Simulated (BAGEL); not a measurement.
**GeH3Br (SMILES [GeH3][Br]): HF/STO-3G (density fitting with cc-pvqz-jkfit)**

Aim: the vertical ionisation energy of GeH3Br at HF/STO-3G (density fitting with cc-pvqz-jkfit), from 2 runs. 

Program for the calculation: BAGEL 1.2.2.

16 further runs of the same task are left out: 6 that didn't finish, 10 set aside as unsound or not needed. Runs told in other sessions of the task aren't counted.

### 1 The structure to begin with

GeH3Br: 5 atoms, total charge 0, spin state singlet. As SMILES, `[GeH3][Br]`. The shape is that of a PBE0-D4/def2-TZVP optimisation.

Bond lengths: Ge1–Br2 2.309 Å, Ge1–H3 1.532 Å, Ge1–H4 1.532 Å, Ge1–H5 1.532 Å. Angles: Br2–Ge1–H3 107.2°, Br2–Ge1–H4 107.2°, Br2–Ge1–H5 107.2°, H3–Ge1–H4 111.7°, H3–Ge1–H5 111.7°, H4–Ge1–H5 111.7°.

### 2 The energy at HF/STO-3G (density fitting with cc-pvqz-jkfit)

Input file hf.json:

```json
{ "bagel" : [

{
  "title" : "molecule",
  "basis" : "sto-3g",
  "df_basis" : "cc-pvqz-jkfit",
  "angstrom" : true,
  "geometry" : [
    { "atom" : "Ge", "xyz" : [    0.139040,    0.013690,   -0.129150 ] },
    { "atom" : "Br", "xyz" : [   -1.548450,   -0.152490,    1.438270 ] },
    { "atom" : "H", "xyz" : [    0.128210,    1.452190,   -0.655100 ] },
    { "atom" : "H", "xyz" : [   -0.172230,   -0.995930,   -1.238090 ] },
    { "atom" : "H", "xyz" : [    1.453450,   -0.317450,    0.584070 ] }
  ]
},
{
  "title" : "hf"
},
{
  "title" : "print",
  "file" : "orbitals.molden",
  "orbitals" : true
}

]}
```

Started as:

```sh
$ BAGEL_NUM_THREADS=1 BAGEL hf.json > hf.out
```

The program printed:

```text
* using 1 threads per process

  ===============================================================
  ===============================================================

  *** Geometry ***

  { "atom" : "Ge", "xyz" : [      0.262748,      0.025870,     -0.244058 ] },
  { "atom" : "Br", "xyz" : [     -2.926146,     -0.288164,      2.717936 ] },
  { "atom" : "H", "xyz" : [      0.242282,      2.744241,     -1.237960 ] },
  { "atom" : "H", "xyz" : [     -0.325468,     -1.882035,     -2.339651 ] },
  { "atom" : "H", "xyz" : [      2.746622,     -0.599894,      1.103732 ] },

  Number of auxiliary basis functions:      589

  Since a DF basis is specified, we compute 2- and 3-index integrals:
    o Being stored without compression. Storage requirement is 0.007 GB

  Number of basis functions:       39
  Number of electrons      :       70

    * METHOD: MOLECULE                             0.28

  *** RHF ***

  === Nuclear Repulsion ===
   308.2397916128

      * DIIS with orbital gradients will be used.

  === RHF iteration (sto-3g) ===
      0      -4598.17667552          0.00508178           0.07
      1      -4598.20392616          0.00101103           0.07
      2      -4598.20507638          0.00025492           0.06
      3      -4598.20516078          0.00003437           0.07
      4      -4598.20516219          0.00000534           0.07
      5      -4598.20516223          0.00000080           0.06
      6      -4598.20516223          0.00000013           0.07
      7      -4598.20516223          0.00000001           0.07
      8      -4598.20516223          0.00000000           0.06
    * SCF iteration converged.

    * Permanent dipole moment:
           (   -0.681936,    -0.067152,     0.633426) a.u.

    * METHOD: HF                                   0.74

    * METHOD: PRINT                                0.00

  ===============================================================
```

Wall time 1.2 s (1 thread of Arm Neoverse V2, shared host).

### 3 The doublet cation at the same level

Input file calc.json:

```json
{ "bagel" : [

{
  "title" : "molecule",
  "basis" : "sto-3g",
  "df_basis" : "cc-pvqz-jkfit",
  "angstrom" : "true",
  "geometry" : [
    { "atom" : "Ge", "xyz" : [       0.139040,       0.013690,      -0.129150 ] },
    { "atom" : "Br", "xyz" : [      -1.548450,      -0.152490,       1.438270 ] },
    { "atom" : "H", "xyz" : [       0.128210,       1.452190,      -0.655100 ] },
    { "atom" : "H", "xyz" : [      -0.172230,      -0.995930,      -1.238090 ] },
    { "atom" : "H", "xyz" : [       1.453450,      -0.317450,       0.584070 ] }
  ]
},

{ "title" : "uhf", "charge" : 1, "nopen" : 1 },

{ "title" : "print", "file" : "orbitals.molden", "orbitals" : "true" }

]}
```

Started as:

```sh
$ BAGEL_NUM_THREADS=1 BAGEL calc.json > calc.out
```

The program printed:

```text
* using 1 threads per process

  ===============================================================
  ===============================================================

  *** Geometry ***

  { "atom" : "Ge", "xyz" : [      0.262748,      0.025870,     -0.244058 ] },
  { "atom" : "Br", "xyz" : [     -2.926146,     -0.288164,      2.717936 ] },
  { "atom" : "H", "xyz" : [      0.242282,      2.744241,     -1.237960 ] },
  { "atom" : "H", "xyz" : [     -0.325468,     -1.882035,     -2.339651 ] },
  { "atom" : "H", "xyz" : [      2.746622,     -0.599894,      1.103732 ] },

  Number of auxiliary basis functions:      589

  Since a DF basis is specified, we compute 2- and 3-index integrals:
    o Being stored without compression. Storage requirement is 0.007 GB

  Number of basis functions:       39
  Number of electrons      :       70

    * METHOD: MOLECULE                             0.26

  *** Open-shell HF ***

  === Nuclear Repulsion ===
   308.2397916128

      * DIIS with orbital gradients will be used.

  === UHF iteration (sto-3g) ===
      0      -4597.83790807          0.01401244           0.12
      1      -4597.90762059          0.00621300           0.11
      2      -4597.92332309          0.00319949           0.11
      3      -4597.92989126          0.00119122           0.12
      4      -4597.93103322          0.00018698           0.12
      5      -4597.93111606          0.00010009           0.12
      6      -4597.93114885          0.00001925           0.12
      7      -4597.93116470          0.00000775           0.11
      8      -4597.93116908          0.00000244           0.11
      9      -4597.93116931          0.00000119           0.11
     10      -4597.93116932          0.00000068           0.12
     11      -4597.93116932          0.00000031           0.12
     12      -4597.93116932          0.00000008           0.12
     13      -4597.93116932          0.00000003           0.12
     14      -4597.93116932          0.00000001           0.11
     15      -4597.93116932          0.00000001           0.11
    * SCF iteration converged.

    * S^2 (UHF) is 0.7523

    * Permanent dipole moment:
           (   -0.027298,    -0.027874,    -0.001254) a.u.

    * METHOD: UHF                                  1.98

    * METHOD: PRINT                                0.00

  ===============================================================
```

Wall time 2.4 s (1 thread of Arm Neoverse V2, shared host).

### 4 Summary of results

At HF/STO-3G (density fitting with cc-pvqz-jkfit):

| quantity | value |
| --- | --- |
| singlet GeH3Br: total energy | -4598.20516 Eh |
| singlet GeH3Br: dipole moment | 2.37 D |
| singlet GeH3Br: HOMO energy | -8.23 eV |
| singlet GeH3Br: LUMO energy | 8.63 eV |
| singlet GeH3Br: HOMO–LUMO gap | 16.86 eV |
| doublet cation: total energy | -4597.93117 Eh |
| doublet cation: ⟨S²⟩ | 0.752 |
| vertical ionisation energy (to the doublet cation) | 7.456 eV |

What this shows: Removing an electron at fixed nuclei costs 7.46 eV (172 kcal/mol). −ε(HOMO) before ionisation, 8.23 eV, is 0.77 eV above this ionisation energy. In a minimal basis such a difference can be off by several eV, whatever the method.
